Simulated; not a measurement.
# HPt16 slab: single point, part 2 of 2

The task, for HPt16 slab: 8 runs in a chain (single point).

DFT PBE, scalar-relativistic, plane waves, PAW. Earlier steps stand in the parts before.

**5. Single point**

The input, input.yaml:

```yaml
crystal:
  lattice:
    - [5.54937402, 0.0, 0.0]
    - [2.77468701, 4.80589888, 0.0]
    - [0.0, 0.0, 19.79656737]
  atoms:
    - { symbol: Pt, position: [0.0, 0.0, 0.328339751] }
    - { symbol: Pt, position: [0.5, 0.0, 0.328339751] }
    - { symbol: Pt, position: [0.0, 0.5, 0.328339751] }
    - { symbol: Pt, position: [0.5, 0.5, 0.328339751] }
    - { symbol: Pt, position: [0.1666666667, 0.1666666667, 0.442779917] }
    - { symbol: Pt, position: [0.6666666667, 0.1666666667, 0.442779917] }
    - { symbol: Pt, position: [0.1666666667, 0.6666666667, 0.442779917] }
    - { symbol: Pt, position: [0.6666666667, 0.6666666667, 0.442779917] }
    - { symbol: Pt, position: [0.8333333333, 0.3333333333, 0.557220083] }
    - { symbol: Pt, position: [0.3333333333, 0.3333333333, 0.557220083] }
    - { symbol: Pt, position: [0.8333333333, 0.8333333333, 0.557220083] }
    - { symbol: Pt, position: [0.3333333333, 0.8333333333, 0.557220083] }
    - { symbol: Pt, position: [0.0, 0.0, 0.671660249] }
    - { symbol: Pt, position: [0.5, 0.0, 0.671660249] }
    - { symbol: Pt, position: [0.0, 0.5, 0.671660249] }
    - { symbol: Pt, position: [0.5, 0.5, 0.671660249] }
    - { symbol: H, position: [0.0833333333, 0.0833333333, 0.7246997473] }
scf:
  occupations: { method: gaussian, width: 0.1 }
output:
  forces: true
  stress: false
hamiltonian:
  xc: pbe
kpoints:
  mp_grid: { grid: [6, 6, 1] }
```

Launch:

```
$ dft run input.yaml --threads 8 --pin off --max-ram 24576MiB --backend cpu --events-out ev --progress --plain --runs-dir out
```

The program printed:

```text
[... 36 lines left out ...]
SCF 1 converged in 11 iterations: F = -200378.729411 eV  dr2 = 6.97e-8
SCF converged after 11 iterations
Free energy (F): -200378.729411 eV
Harris-Foulkes:  -200378.729411 eV  (|F-HF|=2.81e-8)
Internal energy: -200378.607578 eV  (E = F + TS)
E sigma→0 (E₀):  -200378.668495 eV
Entropy (-TS):   -0.121833 eV (-7.167 meV/atom)
Fermi energy:    7.657519 eV
--- Per-component energies (eV) ---
  E_band       = -6508.290085
  E_kinetic    = 10214.887595
  E_local      = -306831.289563  (includes V_loc(G=0)·N_el)
  E_nonlocal   = 3202.507139
  E_hartree    = 148187.679562
  E_xc         = -4192.772344
  E_vxc        = -4850.130470  (∫ρ·V_xc dr)
  E_paw        = -151266.294503  (= ΣΔE_a)
  E_vpaw       = -4619.619928  (= ΣTr[D̂ρ^β])
  E_aug_tail   = 0.001760  (compensation charges beyond the density's cutoff)
  E_ewald      = 100306.672775
  E_smearing   = -0.121833  (= −TS)
  E_closure    = -0.000000  (closes the sum)
  Σ components = -200378.729411   (vs F -200378.729411, Δ=0.00e0)
--- Forces (eV/Å), atoms counted from 1 ---
  atom   1  Pt    -0.00465060    -0.00268502    -0.42870263
  atom   2  Pt     0.00008431     0.02739444    -0.44641830
  atom   3  Pt     0.02376643    -0.01362420    -0.44641830
  atom   4  Pt    -0.06168087    -0.03561147    -0.51919393
  atom   5  Pt     0.00810736     0.00468079     0.22877620
  atom   6  Pt    -0.00498487    -0.00564288     0.23831867
  atom   7  Pt    -0.00737931    -0.00149558     0.23831867
  atom   8  Pt    -0.10711308    -0.06184177    -0.09857379
  atom   9  Pt    -0.03457999     0.06223298    -0.39451447
  atom  10  Pt     0.01339158     0.00773163    -0.24441905
  atom  11  Pt    -0.02722053    -0.01571578    -0.18121097
  atom  12  Pt     0.03660534    -0.06106364    -0.39451447
  atom  13  Pt    -4.34123741    -2.50641459    -5.69325435
  atom  14  Pt     0.34767257    -0.10683809     0.31887486
  atom  15  Pt     0.08131179     0.35451232     0.31887486
  atom  16  Pt    -0.04494093    -0.02594666     0.36592630
  atom  17  H      4.12285302     2.38033030     7.13809695
  max |Σ_I F_I| component: 3.38e-5 eV/Å
```

Wall time 14 s (8 threads of Intel Xeon Platinum 8259CL at 2.50GHz (Skylake/Cascade Lake), shared host); peak memory 3.5 GiB.

**6. Single point**

Changes to input.yaml since step 5:

```diff
@@ -22,3 +22,3 @@
     - { symbol: Pt, position: [0.5, 0.5, 0.671660249] }
-    - { symbol: H, position: [0.0833333333, 0.0833333333, 0.7246997473] }
+    - { symbol: H, position: [0.0833333333, 0.0833333333, 0.7373281992] }
 scf:
```

Launch:

```
$ dft run input.yaml --threads 8 --pin off --max-ram 24576MiB --backend cpu --events-out ev --progress --plain --runs-dir out
```

The program printed:

```text
[... 37 lines left out ...]
SCF 1 converged in 12 iterations: F = -200379.659005 eV  dr2 = 1.23e-8
SCF converged after 12 iterations
Free energy (F): -200379.659005 eV
Harris-Foulkes:  -200379.659005 eV  (|F-HF|=3.49e-9)
Internal energy: -200379.535903 eV  (E = F + TS)
E sigma→0 (E₀):  -200379.597454 eV
Entropy (-TS):   -0.123103 eV (-7.241 meV/atom)
Fermi energy:    7.666527 eV
--- Per-component energies (eV) ---
  E_band       = -6503.286713
  E_kinetic    = 10208.813576
  E_local      = -306565.751857  (includes V_loc(G=0)·N_el)
  E_nonlocal   = 3201.064267
  E_hartree    = 148059.382427
  E_xc         = -4191.253210
  E_vxc        = -4848.147201  (∫ρ·V_xc dr)
  E_paw        = -151265.211853  (= ΣΔE_a)
  E_vpaw       = -4618.012801  (= ΣTr[D̂ρ^β])
  E_aug_tail   = 0.002083  (compensation charges beyond the density's cutoff)
  E_ewald      = 100173.418666
  E_smearing   = -0.123103  (= −TS)
  E_closure    = -0.000000  (closes the sum)
  Σ components = -200379.659005   (vs F -200379.659005, Δ=0.00e0)
--- Forces (eV/Å), atoms counted from 1 ---
  atom   1  Pt    -0.00374107    -0.00215991    -0.42477693
  atom   2  Pt     0.00215160     0.03093455    -0.44436751
  atom   3  Pt     0.02786591    -0.01360393    -0.44436751
  atom   4  Pt    -0.06142683    -0.03546479    -0.53737648
  atom   5  Pt     0.01247826     0.00720432     0.24191775
  atom   6  Pt     0.00035898     0.00356611     0.24551083
  atom   7  Pt     0.00326783    -0.00147217     0.24551083
  atom   8  Pt    -0.09785580    -0.05649707    -0.08162999
  atom   9  Pt    -0.03432026     0.05596685    -0.36353510
  atom  10  Pt     0.00719692     0.00415514    -0.24342699
  atom  11  Pt     0.06374934     0.03680570     0.02137239
  atom  12  Pt     0.03130858    -0.05770564    -0.36353510
  atom  13  Pt    -0.55044012    -0.31779675     0.01030026
  atom  14  Pt     0.24256451    -0.09570445     0.37391467
  atom  15  Pt     0.03839977     0.25791925     0.37391467
  atom  16  Pt    -0.04011680    -0.02316144     0.34775246
  atom  17  H      0.35855931     0.20701432     1.04279236
  max |Σ_I F_I| component: 2.94e-5 eV/Å
```

Run time: 13 s. Hardware: 8 threads of Intel Xeon Platinum 8259CL at 2.50GHz (Skylake/Cascade Lake), shared host; peak memory 3.4 GiB.

**7. Single point**

Changes to input.yaml since step 6:

```diff
@@ -22,3 +22,3 @@
     - { symbol: Pt, position: [0.5, 0.5, 0.671660249] }
-    - { symbol: H, position: [0.0833333333, 0.0833333333, 0.7373281992] }
+    - { symbol: H, position: [0.0833333333, 0.0833333333, 0.7499566512] }
 scf:
```

Launch:

```
$ dft run input.yaml --threads 8 --pin off --max-ram 24576MiB --backend cpu --events-out ev --progress --plain --runs-dir out
```

The program printed:

```text
[... 37 lines left out ...]
SCF 1 converged in 12 iterations: F = -200379.537018 eV  dr2 = 1.23e-8
SCF converged after 12 iterations
Free energy (F): -200379.537018 eV
Harris-Foulkes:  -200379.537018 eV  (|F-HF|=6.64e-9)
Internal energy: -200379.411759 eV  (E = F + TS)
E sigma→0 (E₀):  -200379.474388 eV
Entropy (-TS):   -0.125258 eV (-7.368 meV/atom)
Fermi energy:    7.668415 eV
--- Per-component energies (eV) ---
  E_band       = -6500.251649
  E_kinetic    = 10204.849128
  E_local      = -306312.400738  (includes V_loc(G=0)·N_el)
  E_nonlocal   = 3200.611754
  E_hartree    = 147935.174972
  E_xc         = -4189.934538
  E_vxc        = -4846.410522  (∫ρ·V_xc dr)
  E_paw        = -151264.720531  (= ΣΔE_a)
  E_vpaw       = -4617.235711  (= ΣTr[D̂ρ^β])
  E_aug_tail   = 0.002282  (compensation charges beyond the density's cutoff)
  E_ewald      = 100047.005911
  E_smearing   = -0.125258  (= −TS)
  E_closure    = 0.000000  (closes the sum)
  Σ components = -200379.537018   (vs F -200379.537018, Δ=0.00e0)
--- Forces (eV/Å), atoms counted from 1 ---
  atom   1  Pt    -0.00299861    -0.00173125    -0.42206783
  atom   2  Pt     0.00273990     0.03362527    -0.44380349
  atom   3  Pt     0.03049029    -0.01443982    -0.44380349
  atom   4  Pt    -0.05588333    -0.03226425    -0.55078635
  atom   5  Pt     0.01362080     0.00786397     0.25451173
  atom   6  Pt     0.00427955     0.01417050     0.25155492
  atom   7  Pt     0.01441179    -0.00337905     0.25155492
  atom   8  Pt    -0.08269065    -0.04774147    -0.04564421
  atom   9  Pt    -0.03286259     0.04259701    -0.32860586
  atom  10  Pt     0.00005774     0.00003334    -0.23673636
  atom  11  Pt     0.11849722     0.06841440     0.14602333
  atom  12  Pt     0.02045880    -0.04975834    -0.32860586
  atom  13  Pt     0.50992670     0.29440632     2.32736337
  atom  14  Pt     0.16065955    -0.08473682     0.42032533
  atom  15  Pt     0.00694553     0.18150367     0.42032533
  atom  16  Pt    -0.03159638    -0.01824218     0.33288758
  atom  17  H     -0.67605613    -0.39032119    -1.60452136
  max |Σ_I F_I| component: 2.83e-5 eV/Å
```

Run time: 14 s. Hardware: 8 threads of Intel Xeon Platinum 8259CL at 2.50GHz (Skylake/Cascade Lake), shared host; peak memory 3.4 GiB.

**8. Single point**

Changes to input.yaml since step 7:

```diff
@@ -22,3 +22,3 @@
     - { symbol: Pt, position: [0.5, 0.5, 0.671660249] }
-    - { symbol: H, position: [0.0833333333, 0.0833333333, 0.7499566512] }
+    - { symbol: H, position: [0.0833333333, 0.0833333333, 0.7651107935] }
 scf:
```

Launch:

```
$ dft run input.yaml --threads 8 --pin off --max-ram 24576MiB --backend cpu --events-out ev --progress --plain --runs-dir out
```

The program printed:

```text
Warning: RAYON_NUM_THREADS=8 ignored (pool sized by the plan → 8); use --threads N
Engine: dft, x86_64-unknown-linux-gnu
Pseudopotentials: kind: paw
Pseudopotential: Pt, paw, valence charge 18, recommended cutoff 420 eV (normal), Pt.paw
Pseudopotential: H, paw, valence charge 1, recommended cutoff 420 eV (normal), H.paw
Functional definition: PBE
  parameter kappa = 0.804
  parameter beta = 0.06672455060314922
  exchange = pbe_x(kappa = kappa, mu = beta*pi^2/3)
  correlation = pbe_c(beta = beta)
Crystal: 17 atoms, lattice volume = 527.969 Å³
Basis set: ecut = 420 eV, 10339 PW (Γ), exchange–correlation on 80×80×270 points (8 copies of the dense FFT grid, shifted against one another)
Bands: 174, of which v1, the nominal top of the filled ones, is band 145 counted from 1 (144 counted from 0)
Symmetry: 2 space group operations
Space group: Cm (ITA 8), of the structure as read, at distance tolerance 8.1e-5 Å
k-points: 13 of 36 (time reversal used)
Non-local potential: Pt, projectors of the file, l = 0: 3, l = 1: 2, l = 2: 2, l = 3: 1
Non-local potential: H, projectors of the file, l = 0: 2, l = 1: 1
PAW form: soft (Blöchl's): semilocal exchange-correlation on the pseudo side does not see the compensation charge
PAW one-centre angular grid: Pt, 590 points (default); XC on 64 Gauss nodes
PAW one-centre angular grid: H, 110 points (default); XC on 64 Gauss nodes
Initial density: superposition of atomic densities (neutral atoms: chi_scale 0, normalization atom), corrected by the library's trained network
Initial wavefunctions: pseudopotential atomic-orbital guess
Functional: x = pbe(κ = 0.804, μ = 0.2195149727645171), c = pbe(β = 0.06672455060314922)
SCF iter   1: F=—  HF=-200378.940024 eV  |F-HF|=—  |Δ(HF+E_count)|=         —  Δρ=8.43e-3  dr2=2.41e0  ethr=1.77e-3  ⟨swp⟩=7.6  Hψ=9479  notcnv=0  defer=115
preconditioner: auto → LDOS  [metal: Δε(μ)=0.021 eV  Ē_g=7.382 eV  σ=0.100 eV  W_gap=0.12  n_scr=134 (ndim 8)  ℏωp=20.5 eV  f_vac=0.476  D(μ)=24.87/eV (n_scr^D=240)  β→1.0]
SCF iter   2: F=—  HF=-200378.900132 eV  |F-HF|=—  |Δ(HF+E_count)|=   3.99e-2  Δρ=4.04e-3  dr2=1.59e-1  ethr=8.33e-4  ⟨swp⟩=1.9  Hψ=2667  notcnv=0  defer=202
SCF iter   3: F=—  HF=-200378.900210 eV  |F-HF|=—  |Δ(HF+E_count)|=   7.80e-5  Δρ=2.22e-3  dr2=1.84e-1  ethr=5.49e-5  ⟨swp⟩=2.9  Hψ=4190  notcnv=0  defer=202
SCF iter   4: F=—  HF=-200378.883974 eV  |F-HF|=—  |Δ(HF+E_count)|=   1.62e-2  Δρ=9.22e-4  dr2=1.52e-2  ethr=5.49e-5  ⟨swp⟩=2.0  Hψ=3070  notcnv=0  defer=202
SCF iter   5: F=—  HF=-200378.881712 eV  |F-HF|=—  |Δ(HF+E_count)|=   2.26e-3  Δρ=4.60e-4  dr2=2.91e-3  ethr=5.26e-6  ⟨swp⟩=2.5  Hψ=3418  notcnv=0  defer=202
SCF iter   6: F=—  HF=-200378.881470 eV  |F-HF|=—  |Δ(HF+E_count)|=   2.42e-4  Δρ=1.65e-4  dr2=9.58e-4  ethr=1.01e-6  ⟨swp⟩=2.0  Hψ=3038  notcnv=0  defer=202
SCF iter   7: F=—  HF=-200378.881432 eV  |F-HF|=—  |Δ(HF+E_count)|=   3.79e-5  Δρ=7.37e-5  dr2=1.21e-4  ethr=3.31e-7  ⟨swp⟩=1.6  Hψ=2188  notcnv=0  defer=202
SCF iter   8: F=—  HF=-200378.881437 eV  |F-HF|=—  |Δ(HF+E_count)|=   4.54e-6  Δρ=2.66e-5  dr2=1.08e-5  ethr=4.20e-8  ⟨swp⟩=2.0  Hψ=2957  notcnv=0  defer=202
SCF iter   9: F=—  HF=-200378.882158 eV  |F-HF|=—  |Δ(HF+E_count)|=   7.21e-4  Δρ=1.03e-5  dr2=1.54e-6  ethr=3.74e-9  ⟨swp⟩=2.2  Hψ=3280  notcnv=0  defer=171
SCF iter  10: F=—  HF=-200378.882159 eV  |F-HF|=—  |Δ(HF+E_count)|=   1.28e-7  Δρ=6.01e-6  dr2=3.90e-7  ethr=5.34e-10  ⟨swp⟩=2.0  Hψ=3017  notcnv=0  defer=171
SCF iter  11: F=—  HF=-200378.882159 eV  |F-HF|=—  |Δ(HF+E_count)|=   1.27e-7  Δρ=2.70e-6  dr2=1.44e-7  ethr=3.46e-11  ⟨swp⟩=5.0  Hψ=8091  notcnv=0
SCF iter  12: F=-200378.882159 eV  HF=-200378.882159 eV  |F-HF|=1.34e-8  |Δ(HF+E_count)|=   1.33e-8  Δρ=1.10e-6  dr2=1.99e-8  ethr=3.46e-11  ⟨swp⟩=4.0  Hψ=6862  notcnv=0
SCF 1 converged in 12 iterations: F = -200378.882159 eV  dr2 = 1.99e-8
SCF converged after 12 iterations
Free energy (F): -200378.882159 eV
Harris-Foulkes:  -200378.882159 eV  (|F-HF|=1.34e-8)
Internal energy: -200378.752717 eV  (E = F + TS)
E sigma→0 (E₀):  -200378.817438 eV
Entropy (-TS):   -0.129441 eV (-7.614 meV/atom)
Fermi energy:    7.651293 eV
--- Per-component energies (eV) ---
  E_band       = -6502.013459
  E_kinetic    = 10202.212979
  E_local      = -306021.757015  (includes V_loc(G=0)·N_el)
  E_nonlocal   = 3200.647506
  E_hartree    = 147789.315312
  E_xc         = -4188.726671
  E_vxc        = -4844.804358  (∫ρ·V_xc dr)
  E_paw        = -151264.542210  (= ΣΔE_a)
  E_vpaw       = -4616.917252  (= ΣTr[D̂ρ^β])
  E_aug_tail   = 0.002322  (compensation charges beyond the density's cutoff)
  E_ewald      = 99904.095060
  E_smearing   = -0.129441  (= −TS)
  E_closure    = -0.000000  (closes the sum)
  Σ components = -200378.882159   (vs F -200378.882159, Δ=0.00e0)
--- Forces (eV/Å), atoms counted from 1 ---
  atom   1  Pt    -0.00211815    -0.00122291    -0.42163998
  atom   2  Pt     0.00224025     0.03423354    -0.44348899
  atom   3  Pt     0.03076724    -0.01517665    -0.44348899
  atom   4  Pt    -0.04533986    -0.02617698    -0.55908412
  atom   5  Pt     0.01170159     0.00675592     0.26700889
  atom   6  Pt     0.00754375     0.02402244     0.25819331
  atom   7  Pt     0.02457592    -0.00547814     0.25819331
  atom   8  Pt    -0.06434180    -0.03714775     0.01790786
  atom   9  Pt    -0.02943214     0.02232160    -0.29721051
  atom  10  Pt    -0.00706321    -0.00407795    -0.22454818
  atom  11  Pt     0.13994493     0.08079724     0.19225965
  atom  12  Pt     0.00461501    -0.03664978    -0.29721051
  atom  13  Pt     0.62699573     0.36199616     2.94397107
  atom  14  Pt     0.09130926    -0.06903241     0.45522551
  atom  15  Pt    -0.01412919     0.11359234     0.45522551
  atom  16  Pt    -0.02122050    -0.01225166     0.32749725
  atom  17  H     -0.75605014    -0.43650575    -2.48883059
  max |Σ_I F_I| component: 1.95e-5 eV/Å
```

It took 14 s on 8 threads of Intel Xeon Platinum 8259CL at 2.50GHz (Skylake/Cascade Lake), shared host; peak memory 3.4 GiB.

**9. Single point**

Changes to input.yaml since step 8:

```diff
@@ -22,3 +22,3 @@
     - { symbol: Pt, position: [0.5, 0.5, 0.671660249] }
-    - { symbol: H, position: [0.0833333333, 0.0833333333, 0.7651107935] }
+    - { symbol: H, position: [0.0833333333, 0.0833333333, 0.7853163167] }
 scf:
```

Launch:

```
$ dft run input.yaml --threads 8 --pin off --max-ram 24576MiB --backend cpu --events-out ev --progress --plain --runs-dir out
```

The program printed:

```text
[... 36 lines left out ...]
SCF 1 converged in 11 iterations: F = -200377.920001 eV  dr2 = 9.15e-8
SCF converged after 11 iterations
Free energy (F): -200377.920001 eV
Harris-Foulkes:  -200377.920001 eV  (|F-HF|=4.05e-8)
Internal energy: -200377.784286 eV  (E = F + TS)
E sigma→0 (E₀):  -200377.852143 eV
Entropy (-TS):   -0.135715 eV (-7.983 meV/atom)
Fermi energy:    7.587167 eV
--- Per-component energies (eV) ---
  E_band       = -6515.966841
  E_kinetic    = 10200.884264
  E_local      = -305653.145279  (includes V_loc(G=0)·N_el)
  E_nonlocal   = 3200.930555
  E_hartree    = 147597.865851
  E_xc         = -4187.703993
  E_vxc        = -4843.424467  (∫ρ·V_xc dr)
  E_paw        = -151264.566096  (= ΣΔE_a)
  E_vpaw       = -4616.927908  (= ΣTr[D̂ρ^β])
  E_aug_tail   = 0.002388  (compensation charges beyond the density's cutoff)
  E_ewald      = 99727.948025
  E_smearing   = -0.135715  (= −TS)
  E_closure    = 0.000000  (closes the sum)
  Σ components = -200377.920001   (vs F -200377.920001, Δ=0.00e0)
--- Forces (eV/Å), atoms counted from 1 ---
  atom   1  Pt    -0.00074193    -0.00042835    -0.42623982
  atom   2  Pt     0.00065961     0.02936461    -0.44157188
  atom   3  Pt     0.02576030    -0.01411107    -0.44157188
  atom   4  Pt    -0.02977527    -0.01719076    -0.54991167
  atom   5  Pt     0.00605811     0.00349765     0.27555411
  atom   6  Pt     0.01014427     0.02774701     0.26377648
  atom   7  Pt     0.02910175    -0.00508830     0.26377648
  atom   8  Pt    -0.04534368    -0.02617919     0.11242821
  atom   9  Pt    -0.02093097    -0.00249551    -0.27633700
  atom  10  Pt    -0.01168250    -0.00674489    -0.20903501
  atom  11  Pt     0.12046766     0.06955203     0.11907764
  atom  12  Pt    -0.01262666    -0.01687900    -0.27633700
  atom  13  Pt     0.39341230     0.22713669     2.46600774
  atom  14  Pt     0.03156420    -0.04280006     0.47752290
  atom  15  Pt    -0.02128383     0.04873543     0.47752290
  atom  16  Pt    -0.01181373    -0.00682066     0.34578423
  atom  17  H     -0.46296961    -0.26729563    -2.18040621
  max |Σ_I F_I| component: 4.02e-5 eV/Å
```

Run time: 15 s. Hardware: 8 threads of Intel Xeon Platinum 8259CL at 2.50GHz (Skylake/Cascade Lake), shared host; peak memory 3.4 GiB.

**10. The runs side by side**

This closing draws on all 2 parts.

```
step  energy above the lowest (eV)  gap on the mesh (eV)  time
   2                        14.074                   n/a  16 s
   3                         7.413                   n/a  15 s
   4                         3.149                   n/a  16 s
   5                         0.929                   n/a  14 s
   6                         0.000                   n/a  13 s
   7                         0.123                   n/a  14 s
   8                         0.780                   n/a  14 s
   9                         1.745                   n/a  15 s
```

The runs treat Pt without spin-orbit coupling. Where forces pass 15 eV/Å atoms stand far too close, the PAW spheres overlap strongly and those numbers are rough.
